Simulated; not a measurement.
**Sc3Re: a trial structure relaxed**

Where does this trial cell of Sc3Re go when cell and atoms are let free?

Computed with an electronic-structure code (DFT PBE, scalar-relativistic, plane waves, PAW, unless a step's input says otherwise).

## (1) Starting point

It takes space group P4/mmm (No. 123, tetragonal). Conventional cell: a = 4.063 Å, b = 4.063 Å, c = 3.714 Å, α = 90.00°, β = 90.00°, γ = 90.00°. Sc (site symmetry mmm) has 8 Sc at 2.75 to 2.87 Å and 4 Re at 2.75 Å as nearest neighbours. Around Sc (site symmetry 4/mmm) lie 8 Sc at 2.75 Å and 4 Re at 2.87 Å. Re (site symmetry 4/mmm) is surrounded by 12 Sc at 2.75 to 2.87 Å.

Structure file:

```xyz
4
Lattice="4.0633 0.0000 0.0000 0.0000 4.0633 0.0000 0.0000 0.0000 3.7139" Properties=species:S:1:pos:R:3 pbc="T T T"
Sc    0.0000    2.0317    1.8570
Sc    2.0317    0.0000    1.8570
Sc    2.0317    2.0317    0.0000
Re    0.0000    0.0000    0.0000
```

Recipe of the guess: species swapped into a database cell of SnPd3 (P4/mmm, No. 123), with Re on the Sn sites and Sc on the Pd sites. Lengths come from tabulated atomic sizes and are only a guess.

## (2) The guess as it stands, on a coarse mesh

input.yaml

```yaml
crystal:
  lattice:
    - [4.06333245, 0.0, 0.0]
    - [0.0, 4.06333245, 0.0]
    - [0.0, 0.0, 3.7139057]
  atoms:
    - { symbol: Sc, position: [0.0, 0.5, 0.5] }
    - { symbol: Sc, position: [0.5, 0.0, 0.5] }
    - { symbol: Sc, position: [0.5, 0.5, 0.0] }
    - { symbol: Re, position: [0.0, 0.0, 0.0] }
basis:
  ecutwfc: 420
kpoints:
  mp_grid: { grid: [4, 4, 6] }
hamiltonian:
  xc: pbe
scf:
  occupations: { method: gaussian, width: 0.1 }
  lower_state_search: "off"
output:
  forces: true
  stress: true
  eigenvalues: true
```

Run with:

```console
$ dft run input.yaml --threads 1 --pin off --max-ram 2560MiB --backend cpu --events-out ev --progress --plain --runs-dir out
```

The log of the run, shortened:

```text
Warning: RAYON_NUM_THREADS=1 ignored (pool sized by the plan → 1); use --threads N
[...]
Pseudopotentials: kind: paw
Pseudopotential: Sc, paw, valence charge 11, recommended cutoff 420 eV (normal), Sc.paw
Pseudopotential: Re, paw, valence charge 15, recommended cutoff 420 eV (normal), Re.paw
Functional definition: PBE
[...]
Crystal: 4 atoms, lattice volume = 61.319 Å³
Basis set: ecut = 420 eV, 1205 PW (Γ), exchange–correlation on 60×60×50 points (8 copies of the dense FFT grid, shifted against one another)
Bands: 29, of which v1, the nominal top of the filled ones, is band 24 counted from 1 (23 counted from 0)
Symmetry: 16 space group operations
Space group: P4/mmm (ITA 123), of the structure as read, at distance tolerance 3.9e-5 Å
k-points: 24 of 96
[...]
SCF iter   1: F=—  HF=-17273.153692 eV  |F-HF|=—  |Δ(HF+E_count)|=         —  Δρ=6.98e-3  dr2=2.16e-2  ethr=1.77e-3  ⟨swp⟩=3.9  Hψ=2296  notcnv=0
[...]
SCF iter   6: F=-17273.149173 eV  HF=-17273.149173 eV  |F-HF|=4.00e-11  |Δ(HF+E_count)|=   2.29e-8  Δρ=4.94e-6  dr2=9.49e-9  ethr=2.08e-10  ⟨swp⟩=5.8  Hψ=2483  notcnv=0
[...]
SCF converged after 6 iterations
Free energy (F): -17273.149173 eV
[...]
E sigma→0 (E₀):  -17273.131877 eV
Entropy (-TS):   -0.034591 eV (-8.648 meV/atom)
Fermi energy:    17.684679 eV
[...]
--- Forces (eV/Å), atoms counted from 1 ---
  atom   1  Sc     0.00000000     0.00000000     0.00000000
  atom   2  Sc    -0.00000000     0.00000000     0.00000000
  atom   3  Sc     0.00000000     0.00000000     0.00000000
  atom   4  Re    -0.00000000     0.00000000     0.00000000
[...]
--- Stress (GPa, compression-positive) ---
       40.634824       0.000000       0.000000
        0.000000      40.634824       0.000000
        0.000000       0.000000      36.542585
  P = ⅓ Tr σ = 39.2707 GPa (392.707 kbar)
--- Band table (eV; the first three rows and the last of 24) ---
[...]
```

Wall time 2.1 s (1 thread of Arm Neoverse V2, shared host); peak memory 0.34 GiB.

Read-out: pressure 39.3 GPa, largest force 0.00 eV/Å, gap on this mesh none (metal). A cheap, loose relaxation comes first.

## (3) A loose first relaxation

input.yaml, as its differences from that of step 2:

```diff
@@ -23 +23,6 @@
   eigenvalues: true
+relax:
+  adjacent_minimum: "off"
+  f_tol: 0.04
+  max_steps: 70
+  cell: { stress_tol: 0.4 }
```

Run with:

```console
$ dft run input.yaml --threads 1 --pin off --max-ram 2560MiB --backend cpu --events-out ev --progress --plain --runs-dir out
```

The log of the run:

```text
Warning: RAYON_NUM_THREADS=1 ignored (pool sized by the plan → 1); use --threads N
Engine: dft, aarch64-unknown-linux-gnu
[... 4 set-up lines as earlier in the session ...]
  parameter kappa = 0.804
  parameter beta = 0.06672455060314922
  exchange = pbe_x(kappa = kappa, mu = beta*pi^2/3)
  correlation = pbe_c(beta = beta)
Crystal: 4 atoms, lattice volume = 61.319 Å³
Basis set: ecut = 420 eV, 1205 PW (Γ), exchange–correlation on 60×60×50 points (8 copies of the dense FFT grid, shifted against one another)
Bands: 29, of which v1, the nominal top of the filled ones, is band 24 counted from 1 (23 counted from 0)
[... 2 set-up lines as earlier in the session ...]
k-points: 24 of 96
Non-local potential: Sc, projectors of the file, l = 0: 3, l = 1: 2, l = 2: 3, l = 3: 1
Non-local potential: Re, projectors of the file, l = 0: 3, l = 1: 2, l = 2: 2, l = 3: 1
PAW form: soft (Blöchl's): semilocal exchange-correlation on the pseudo side does not see the compensation charge
PAW one-centre angular grid: Sc, 590 points (default); XC on 64 Gauss nodes
PAW one-centre angular grid: Re, 590 points (default); XC on 64 Gauss nodes
Initial density: superposition of atomic densities (neutral atoms: chi_scale 0, normalization atom), corrected by the library's trained network
Initial wavefunctions: pseudopotential atomic-orbital guess
Functional: x = pbe(κ = 0.804, μ = 0.2195149727645171), c = pbe(β = 0.06672455060314922)
SCF iter   1: F=—  HF=-17273.153692 eV  |F-HF|=—  |Δ(HF+E_count)|=         —  Δρ=6.98e-3  dr2=2.16e-2  ethr=1.77e-3  ⟨swp⟩=3.9  Hψ=2296  notcnv=0
preconditioner: auto → Kerker (q_TF=auto, 2.619 Å⁻¹)  [metal: Δε(μ)=0.015 eV  Ē_g=3.368 eV  σ=0.100 eV  W_gap=0.09  n_scr=18 (ndim 8)  ℏωp=19.0 eV  f_vac=0.000  D(μ)=6.75/eV (n_scr^D=84)]
SCF iter   2: F=—  HF=-17273.150243 eV  |F-HF|=—  |Δ(HF+E_count)|=   3.45e-3  Δρ=3.72e-3  dr2=6.06e-3  ethr=4.51e-5  ⟨swp⟩=1.5  Hψ=915  notcnv=0
SCF iter   3: F=—  HF=-17273.149167 eV  |F-HF|=—  |Δ(HF+E_count)|=   1.08e-3  Δρ=5.60e-4  dr2=1.50e-4  ethr=1.26e-5  ⟨swp⟩=2.0  Hψ=898  notcnv=0
SCF iter   4: F=—  HF=-17273.149176 eV  |F-HF|=—  |Δ(HF+E_count)|=   9.24e-6  Δρ=1.09e-4  dr2=6.16e-6  ethr=3.12e-7  ⟨swp⟩=2.2  Hψ=834  notcnv=0
SCF iter   5: F=—  HF=-17273.149173 eV  |F-HF|=—  |Δ(HF+E_count)|=   3.59e-6  Δρ=3.01e-5  dr2=4.68e-7  ethr=1.28e-8  ⟨swp⟩=2.2  Hψ=919  notcnv=0
SCF iter   6: F=-17273.149173 eV  HF=-17273.149173 eV  |F-HF|=2.18e-11  |Δ(HF+E_count)|=   2.29e-8  Δρ=4.94e-6  dr2=9.48e-9  ethr=2.08e-10  ⟨swp⟩=5.8  Hψ=2483  notcnv=0
SCF 1 converged in 6 iterations: F = -17273.149173 eV  dr2 = 9.48e-9
relax step   1: F+E_penalty+E_count = -17273.14917264 eV  Δ(F+E_penalty+E_count) = +0.000e0 eV  max|allowed force component| = 1.893e-29 eV/Å  Δτ_max = 0.0000 Å  P = +39.271 GPa  Ω = 61.319 Å³  (6 SCF iters, dr2 threshold 1.00e-7 eV, accepted)
Crystal: 4 atoms, lattice volume = 70.452 Å³
Basis set: ecut = 420 eV, 1365 PW (Γ), exchange–correlation on 60×60×50 points (8 copies of the dense FFT grid, shifted against one another)
Initial density: handed on by an earlier stage of this run
Initial wavefunctions: those handed on with the density
iter 1 solved again at ethr=1.22e-3 eV; its pass at ethr=3.10e-3 eV (dr2=5.84e-1 eV) is discarded
SCF iter   1: F=—  HF=-17274.670554 eV  |F-HF|=—  |Δ(HF+E_count)|=         —  Δρ=1.79e-2  dr2=5.93e-1  ethr=1.22e-3  ⟨swp⟩=1.0  Hψ=3629  notcnv=0
preconditioner: auto → Kerker (q_TF=auto, 2.559 Å⁻¹)  [metal: Δε(μ)=0.071 eV  Ē_g=3.088 eV  σ=0.100 eV  W_gap=0.36  n_scr=18 (ndim 8)  ℏωp=17.7 eV  f_vac=0.000  D(μ)=5.95/eV (n_scr^D=80)]
SCF iter   2: F=—  HF=-17274.629553 eV  |F-HF|=—  |Δ(HF+E_count)|=   4.10e-2  Δρ=7.52e-3  dr2=1.08e-1  ethr=1.22e-3  ⟨swp⟩=1.9  Hψ=775  notcnv=0
SCF iter   3: F=—  HF=-17274.620612 eV  |F-HF|=—  |Δ(HF+E_count)|=   8.94e-3  Δρ=1.20e-3  dr2=8.35e-4  ethr=2.26e-4  ⟨swp⟩=2.0  Hψ=816  notcnv=0
SCF iter   4: F=—  HF=-17274.620576 eV  |F-HF|=—  |Δ(HF+E_count)|=   3.60e-5  Δρ=2.91e-4  dr2=4.33e-5  ethr=1.74e-6  ⟨swp⟩=2.0  Hψ=983  notcnv=0
SCF iter   5: F=—  HF=-17274.620336 eV  |F-HF|=—  |Δ(HF+E_count)|=   2.40e-4  Δρ=8.80e-5  dr2=4.92e-6  ethr=9.02e-8  ⟨swp⟩=2.2  Hψ=954  notcnv=0
SCF iter   6: F=-17274.620336 eV  HF=-17274.620336 eV  |F-HF|=1.10e-7  |Δ(HF+E_count)|=   1.74e-7  Δρ=1.84e-5  dr2=2.85e-7  ethr=8.33e-10  ⟨swp⟩=3.0  Hψ=2339  notcnv=0
the search or the solves at the SCF's close seem to have found levels that the self-consistency loop had missed (the run counts 1). By its estimate they hold under 1e-12 electrons; where the run keeps them, the occupations were computed again with them
SCF 2 converged in 6 iterations: F = -17274.620336 eV  dr2 = 2.85e-7
relax step   2: F+E_penalty+E_count = -17274.62033581 eV  Δ(F+E_penalty+E_count) = -1.471e0 eV  max|allowed force component| = 1.837e-28 eV/Å  Δτ_max = 0.0000 Å  P = +14.619 GPa  Ω = 70.452 Å³  energy of the carried Pulay correction = -4.018e-3 eV  (6 SCF iters, dr2 threshold 4.00e-7 eV, accepted)
Crystal: 4 atoms, lattice volume = 77.230 Å³
Basis set: ecut = 420 eV, 1517 PW (Γ), exchange–correlation on 60×60×50 points (8 copies of the dense FFT grid, shifted against one another)
iter 1 solved again at ethr=5.62e-4 eV; its pass at ethr=3.10e-3 eV (dr2=2.70e-1 eV) is discarded
SCF iter   1: F=—  HF=-17275.009395 eV  |F-HF|=—  |Δ(HF+E_count)|=         —  Δρ=1.16e-2  dr2=2.75e-1  ethr=5.62e-4  ⟨swp⟩=1.0  Hψ=3649  notcnv=0
preconditioner: auto → Kerker (q_TF=auto, 2.520 Å⁻¹)  [metal: Δε(μ)=0.050 eV  Ē_g=2.839 eV  σ=0.100 eV  W_gap=0.27  n_scr=18 (ndim 8)  ℏωp=16.9 eV  f_vac=0.000  D(μ)=4.96/eV (n_scr^D=48)]
SCF iter   2: F=—  HF=-17274.988625 eV  |F-HF|=—  |Δ(HF+E_count)|=   2.08e-2  Δρ=4.21e-3  dr2=3.78e-2  ethr=5.62e-4  ⟨swp⟩=1.6  Hψ=715  notcnv=0
SCF iter   3: F=—  HF=-17274.986026 eV  |F-HF|=—  |Δ(HF+E_count)|=   2.60e-3  Δρ=9.55e-4  dr2=6.87e-4  ethr=7.87e-5  ⟨swp⟩=2.0  Hψ=812  notcnv=0
SCF iter   4: F=—  HF=-17274.985998 eV  |F-HF|=—  |Δ(HF+E_count)|=   2.87e-5  Δρ=3.79e-4  dr2=2.52e-4  ethr=1.43e-6  ⟨swp⟩=2.0  Hψ=881  notcnv=0
SCF iter   5: F=—  HF=-17274.985795 eV  |F-HF|=—  |Δ(HF+E_count)|=   2.03e-4  Δρ=5.97e-5  dr2=3.16e-6  ethr=5.25e-7  ⟨swp⟩=2.0  Hψ=791  notcnv=0
SCF iter   6: F=—  HF=-17274.985795 eV  |F-HF|=—  |Δ(HF+E_count)|=   8.20e-8  Δρ=3.67e-5  dr2=2.41e-6  ethr=8.33e-10  ⟨swp⟩=5.9  Hψ=2824  notcnv=0
SCF iter   7: F=-17274.985794 eV  HF=-17274.985794 eV  |F-HF|=3.33e-9  |Δ(HF+E_count)|=   2.16e-7  Δρ=2.46e-6  dr2=5.52e-9  ethr=8.33e-10  ⟨swp⟩=2.8  Hψ=2236  notcnv=0
SCF 3 converged in 7 iterations: F = -17274.985794 eV  dr2 = 5.52e-9
relax step   3: F+E_penalty+E_count = -17274.98579446 eV  Δ(F+E_penalty+E_count) = -3.655e-1 eV  max|allowed force component| = 2.058e-28 eV/Å  Δτ_max = 0.0000 Å  P = +3.107 GPa  Ω = 77.230 Å³  energy of the carried Pulay correction = -6.659e-3 eV  (7 SCF iters, dr2 threshold 4.00e-7 eV, accepted)
Crystal: 4 atoms, lattice volume = 80.069 Å³
Basis set: ecut = 420 eV, 1557 PW (Γ), exchange–correlation on 60×60×50 points (8 copies of the dense FFT grid, shifted against one another)
iter 1 solved again at ethr=8.13e-5 eV; its pass at ethr=3.10e-3 eV (dr2=3.90e-2 eV) is discarded
SCF iter   1: F=—  HF=-17275.009554 eV  |F-HF|=—  |Δ(HF+E_count)|=         —  Δρ=4.53e-3  dr2=4.18e-2  ethr=8.13e-5  ⟨swp⟩=1.0  Hψ=3628  notcnv=0
preconditioner: auto → Kerker (q_TF=auto, 2.505 Å⁻¹)  [metal: Δε(μ)=0.036 eV  Ē_g=2.725 eV  σ=0.100 eV  W_gap=0.20  n_scr=18 (ndim 8)  ℏωp=16.6 eV  f_vac=0.000  D(μ)=5.41/eV (n_scr^D=56)]
SCF iter   2: F=—  HF=-17275.006535 eV  |F-HF|=—  |Δ(HF+E_count)|=   3.02e-3  Δρ=1.65e-3  dr2=5.53e-3  ethr=8.13e-5  ⟨swp⟩=1.5  Hψ=717  notcnv=0
SCF iter   3: F=—  HF=-17275.006209 eV  |F-HF|=—  |Δ(HF+E_count)|=   3.26e-4  Δρ=3.32e-4  dr2=6.93e-5  ethr=1.15e-5  ⟨swp⟩=2.0  Hψ=822  notcnv=0
SCF iter   4: F=—  HF=-17275.006130 eV  |F-HF|=—  |Δ(HF+E_count)|=   7.87e-5  Δρ=1.05e-4  dr2=1.64e-5  ethr=1.44e-7  ⟨swp⟩=2.0  Hψ=876  notcnv=0
SCF iter   5: F=—  HF=-17275.006130 eV  |F-HF|=—  |Δ(HF+E_count)|=   5.63e-7  Δρ=2.00e-5  dr2=5.09e-7  ethr=3.41e-8  ⟨swp⟩=2.0  Hψ=817  notcnv=0
SCF iter   6: F=-17275.006130 eV  HF=-17275.006130 eV  |F-HF|=9.57e-8  |Δ(HF+E_count)|=   1.24e-9  Δρ=7.58e-6  dr2=1.11e-7  ethr=8.33e-10  ⟨swp⟩=4.3  Hψ=2274  notcnv=0
SCF 4 converged in 6 iterations: F = -17275.006130 eV  dr2 = 1.11e-7
relax step   4: F+E_penalty+E_count = -17275.00612960 eV  Δ(F+E_penalty+E_count) = -2.034e-2 eV  max|allowed force component| = 3.264e-29 eV/Å  Δτ_max = 0.0000 Å  P = -0.669 GPa  Ω = 80.069 Å³  energy of the carried Pulay correction = -7.691e-3 eV  (6 SCF iters, dr2 threshold 4.00e-7 eV, accepted)
Crystal: 4 atoms, lattice volume = 79.551 Å³
iter 1 solved again at ethr=2.58e-6 eV; its pass at ethr=3.10e-3 eV (dr2=1.24e-3 eV) is discarded
SCF iter   1: F=—  HF=-17275.007652 eV  |F-HF|=—  |Δ(HF+E_count)|=         —  Δρ=8.10e-4  dr2=1.32e-3  ethr=2.58e-6  ⟨swp⟩=2.5  Hψ=3610  notcnv=0
preconditioner: auto → Kerker (q_TF=auto, 2.508 Å⁻¹)  [metal: Δε(μ)=0.029 eV  Ē_g=2.723 eV  σ=0.100 eV  W_gap=0.16  n_scr=18 (ndim 8)  ℏωp=16.7 eV  f_vac=0.000  D(μ)=5.98/eV (n_scr^D=72)]
SCF iter   2: F=—  HF=-17275.007562 eV  |F-HF|=—  |Δ(HF+E_count)|=   9.01e-5  Δρ=3.05e-4  dr2=1.83e-4  ethr=2.58e-6  ⟨swp⟩=1.5  Hψ=710  notcnv=0
SCF iter   3: F=—  HF=-17275.007447 eV  |F-HF|=—  |Δ(HF+E_count)|=   1.16e-4  Δρ=5.76e-5  dr2=1.85e-6  ethr=3.81e-7  ⟨swp⟩=2.0  Hψ=816  notcnv=0
iter 4 did not close the SCF: its close was put off for the readings that it lacked (scf_convergence_deferred on its scf_iter line)
SCF iter   4: F=-17275.007447 eV  HF=-17275.007447 eV  |F-HF|=1.01e-7  |Δ(HF+E_count)|=   2.73e-7  Δρ=1.42e-5  dr2=2.03e-7  ethr=3.86e-9  ⟨swp⟩=2.0  Hψ=879  notcnv=0
iter 5 did not close the SCF: its close was put off for the readings that it lacked (scf_convergence_deferred on its scf_iter line)
SCF iter   5: F=-17275.007447 eV  HF=-17275.007447 eV  |F-HF|=3.75e-9  |Δ(HF+E_count)|=   9.18e-9  Δρ=3.13e-6  dr2=1.07e-8  ethr=4.24e-10  ⟨swp⟩=2.0  Hψ=827  notcnv=0
SCF iter   6: F=-17275.007447 eV  HF=-17275.007447 eV  |F-HF|=1.04e-9  |Δ(HF+E_count)|=  1.67e-10  Δρ=8.50e-7  dr2=1.29e-9  ethr=2.23e-11  ⟨swp⟩=1.1  Hψ=1683  notcnv=0
SCF 5 converged in 6 iterations: F = -17275.007447 eV  dr2 = 1.29e-9
relax step   5: F+E_penalty+E_count = -17275.00744689 eV  Δ(F+E_penalty+E_count) = -1.317e-3 eV  max|allowed force component| = 6.409e-30 eV/Å  Δτ_max = 0.0000 Å  P = -0.023 GPa  Ω = 79.551 Å³  energy of the carried Pulay correction = -7.506e-3 eV  (6 SCF iters, dr2 threshold 4.00e-7 eV, accepted)
Basis set: ecut = 420 eV, 1557 PW (Γ), exchange–correlation on 60×60×54 points (8 copies of the dense FFT grid, shifted against one another)
Initial wavefunctions: pseudopotential atomic-orbital guess (no wavefunctions were taken with the density)
iter 1 solved again at ethr=2.61e-7 eV; its pass at ethr=3.10e-3 eV (dr2=1.25e-4 eV) is discarded
SCF iter   1: F=—  HF=-17275.017436 eV  |F-HF|=—  |Δ(HF+E_count)|=         —  Δρ=4.17e-4  dr2=2.03e-5  ethr=2.61e-7  ⟨swp⟩=3.0  Hψ=4019  notcnv=0
preconditioner: auto → Kerker (q_TF=auto, 2.508 Å⁻¹)  [metal: Δε(μ)=0.024 eV  Ē_g=2.725 eV  σ=0.100 eV  W_gap=0.13  n_scr=18 (ndim 8)  ℏωp=16.7 eV  f_vac=0.000  D(μ)=5.89/eV (n_scr^D=72)]
SCF iter   2: F=—  HF=-17275.017589 eV  |F-HF|=—  |Δ(HF+E_count)|=   1.53e-4  Δρ=2.23e-4  dr2=4.99e-6  ethr=4.23e-8  ⟨swp⟩=2.0  Hψ=854  notcnv=0
SCF iter   3: F=—  HF=-17275.017603 eV  |F-HF|=—  |Δ(HF+E_count)|=   1.44e-5  Δρ=1.68e-5  dr2=6.75e-8  ethr=1.04e-8  ⟨swp⟩=2.0  Hψ=883  notcnv=0
SCF iter   4: F=—  HF=-17275.017603 eV  |F-HF|=—  |Δ(HF+E_count)|=   3.69e-8  Δρ=2.87e-6  dr2=8.38e-9  ethr=1.41e-10  ⟨swp⟩=2.0  Hψ=887  notcnv=0
iter 5 did not close the SCF: its close was put off for the readings that it lacked (scf_convergence_deferred on its scf_iter line)
SCF iter   5: F=-17275.017603 eV  HF=-17275.017603 eV  |F-HF|=3.38e-10  |Δ(HF+E_count)|=  1.78e-10  Δρ=6.06e-7  dr2=4.52e-10  ethr=1.75e-11  ⟨swp⟩=2.1  Hψ=871  notcnv=0
SCF iter   6: F=-17275.017603 eV  HF=-17275.017603 eV  |F-HF|=1.09e-11  |Δ(HF+E_count)|=  7.28e-11  Δρ=1.28e-7  dr2=1.86e-11  ethr=1.00e-12  ⟨swp⟩=2.0  Hψ=2115  notcnv=0
SCF 6 converged in 6 iterations: F = -17275.017603 eV  dr2 = 1.86e-11
relax step   6: F+E_penalty+E_count = -17275.01760310 eV  Δ(F+E_penalty+E_count) = -1.016e-2 eV  max|allowed force component| = 4.733e-30 eV/Å  Δτ_max = 0.0000 Å  P = +0.139 GPa  Ω = 79.551 Å³  stress off target by 1.81e-1 GPa  SCF on the basis re-selected at this cell (its energy is not comparable with the rows above)  (6 SCF iters)
basis re-selected at this cell: Δ(F+E_penalty+E_count) = -1.016e-2 eV, ΔP = +0.162 GPa vs the last step (what re-selecting the basis moved, of the pressure what is left beyond the Pulay correction that the steps carried, after the strain that the cell walked since its last selection, with what the two solves' SCF thresholds leave and, on support functions, any second-order correction that the steps lacked; it is no measure of the basis error at this ecutwfc). The dense FFT grid was sized anew with the basis: this SCF ran on 30×30×27 points, the steps before it on 30×30×25, so part of this shift can come from that change (see relax.cell in the input reference). This SCF's stress stands 1.81e-1 GPa from its target on what of the cell is left free (relax.cell.stress_tol is 4.00e-1 GPa) and its largest allowed force component is 4.73e-30 eV/Å (relax.f_tol is 4.00e-2 eV/Å): within both
SCF converged after 6 iterations
Free energy (F): -17275.017603 eV
Harris-Foulkes:  -17275.017603 eV  (|F-HF|=1.09e-11)
Internal energy: -17274.988145 eV  (E = F + TS)
E sigma→0 (E₀):  -17275.002874 eV
Entropy (-TS):   -0.029458 eV (-7.365 meV/atom)
Fermi energy:    13.119468 eV
--- Per-component energies (eV) ---
  E_band       = -596.860825
  E_kinetic    = 1322.661049
  E_local      = -3344.516552  (includes V_loc(G=0)·N_el)
  E_nonlocal   = 301.645968
  E_hartree    = 1153.151754
  E_xc         = -715.987829
  E_vxc        = -690.484430  (∫ρ·V_xc dr)
  E_paw        = -11526.369760  (= ΣΔE_a)
  E_vpaw       = -492.470390  (= ΣTr[D̂ρ^β])
  E_aug_tail   = -0.000044  (compensation charges beyond the density's cutoff)
  E_ewald      = -4465.572731
  E_smearing   = -0.029458  (= −TS)
  E_closure    = -0.000000  (closes the sum)
  Σ components = -17275.017603   (vs F -17275.017603, Δ=0.00e0)
--- Forces (eV/Å), atoms counted from 1 ---
  atom   1  Sc     0.00000000     0.00000000     0.00000000
  atom   2  Sc     0.00000000     0.00000000     0.00000000
  atom   3  Sc     0.00000000     0.00000000     0.00000000
  atom   4  Re     0.00000000    -0.00000000     0.00000000
  max |Σ_I F_I| component: 6.31e-30 eV/Å
--- Stress (GPa, compression-positive) ---
        0.181074       0.000000       0.000000
        0.000000       0.181074       0.000000
        0.000000       0.000000       0.054274
  P = ⅓ Tr σ = 0.1388 GPa (1.388 kbar)
--- Band table (eV; the first three rows and the last of 24) ---
  k-point 0: bands = ["-66.0009", "-36.1441", "-35.8764", "-35.8427", "-27.9486", "-27.8386", "-27.8386", "-14.9681", "-14.9611", "-14.9611", "-14.5039", "-14.5039", "-14.4808", "-14.3962", "-14.3685", "-14.3685", "6.9213", "10.2014", "10.2932", "10.6974", "11.0125", "11.3399", "11.3399", "14.0635", "14.0635", "14.9190", "15.1845", "15.1845", "15.4117"]
  k-point 1: bands = ["-66.0009", "-36.1378", "-35.8824", "-35.8423", "-27.9503", "-27.8382", "-27.8382", "-14.9491", "-14.9301", "-14.9301", "-14.5296", "-14.5296", "-14.4891", "-14.4353", "-14.3766", "-14.3766", "7.2596", "10.4260", "10.5140", "10.8771", "11.1707", "11.4381", "11.4381", "14.0935", "14.0935", "14.6063", "14.7053", "14.7053", "15.5160"]
  k-point 2: bands = ["-66.0008", "-36.1242", "-35.8954", "-35.8415", "-27.9536", "-27.8374", "-27.8374", "-14.8987", "-14.8460", "-14.8460", "-14.6073", "-14.6073", "-14.5259", "-14.5055", "-14.3887", "-14.3887", "8.1781", "10.5137", "11.0194", "11.5887", "11.5899", "11.7097", "11.7097", "13.6031", "13.6031", "13.8962", "14.5759", "14.6206", "14.6206"]
  k-point 23: bands = ["-66.0007", "-36.1161", "-35.8708", "-35.8708", "-27.9596", "-27.8399", "-27.8399", "-15.1883", "-14.9232", "-14.9232", "-14.6216", "-14.4653", "-14.4498", "-14.3660", "-14.3660", "-14.3078", "9.8434", "10.3454", "10.3454", "10.3657", "12.5639", "13.4487", "13.5220", "13.5220", "13.8244", "13.8358", "13.8402", "13.8402", "14.1656"]
--- Relaxed structure (5 steps of the walk, 5 accepted, 1 SCFs on fresh bases) ---
  F+E_penalty+E_count = -17275.01760310 eV   max|allowed force component| = 4.733e-30 eV/Å   (the final SCF, on the basis selected at the relaxed cell)
  cell:  # Å, volume = 79.5507 Å³
    - [4.474729425463532, -3.969059803713014e-34, 0.0]
    - [-3.969059803713014e-34, 4.474729425463532, 0.0]
    - [0.0, 0.0, 3.9729244895038973]
  atoms:
    - { symbol: Sc, position: [5.091559902875354e-37, 0.5, 0.49999999999999994] }
    - { symbol: Sc, position: [0.5, 9.199523006331606e-37, 0.49999999999999994] }
    - { symbol: Sc, position: [0.5, 0.5, 0.0] }
    - { symbol: Re, position: [1.342320338030774e-36, -5.49657034969498e-37, 0.0] }
```

Run time: 16 s. Hardware: 1 thread of Arm Neoverse V2, shared host; peak memory 0.36 GiB.

Step by step:

```csv
step,E - E(step 1) (eV/cell),largest force component (eV/Å),pressure (GPa),volume (Å³)
1,0.0000,0.0000,39.27,61.32
2,-1.4712,0.0000,14.62,70.45
3,-1.8366,0.0000,3.11,77.23
4,-1.8570,0.0000,-0.67,80.07
5,-1.8583,0.0000,-0.02,79.55
6,-1.8684,0.0000,0.14,79.55
```

Step 1 is the start. Step 6 repeats the geometry before it on a plane-wave basis chosen anew for that cell, so its energy need not be comparable with the rows above.

|  | before | after | change |
| --- | --- | --- | --- |
| a (Å) | 4.063 | 4.475 | +10.1 % |
| b (Å) | 4.063 | 4.475 | +10.1 % |
| c (Å) | 3.714 | 3.973 | +7.0 % |
| volume (Å³/atom) | 15.33 | 19.89 | +29.7 % |
| shortest distance (Å) | 2.752 | 2.992 | +8.7 % |
| space group (0.01 Å) | P4/mmm | P4/mmm | same |

Forces and stress were held to the start's 16 operations: a distortion of lower symmetry was not tested.

(Continued in part 2 of 2.)
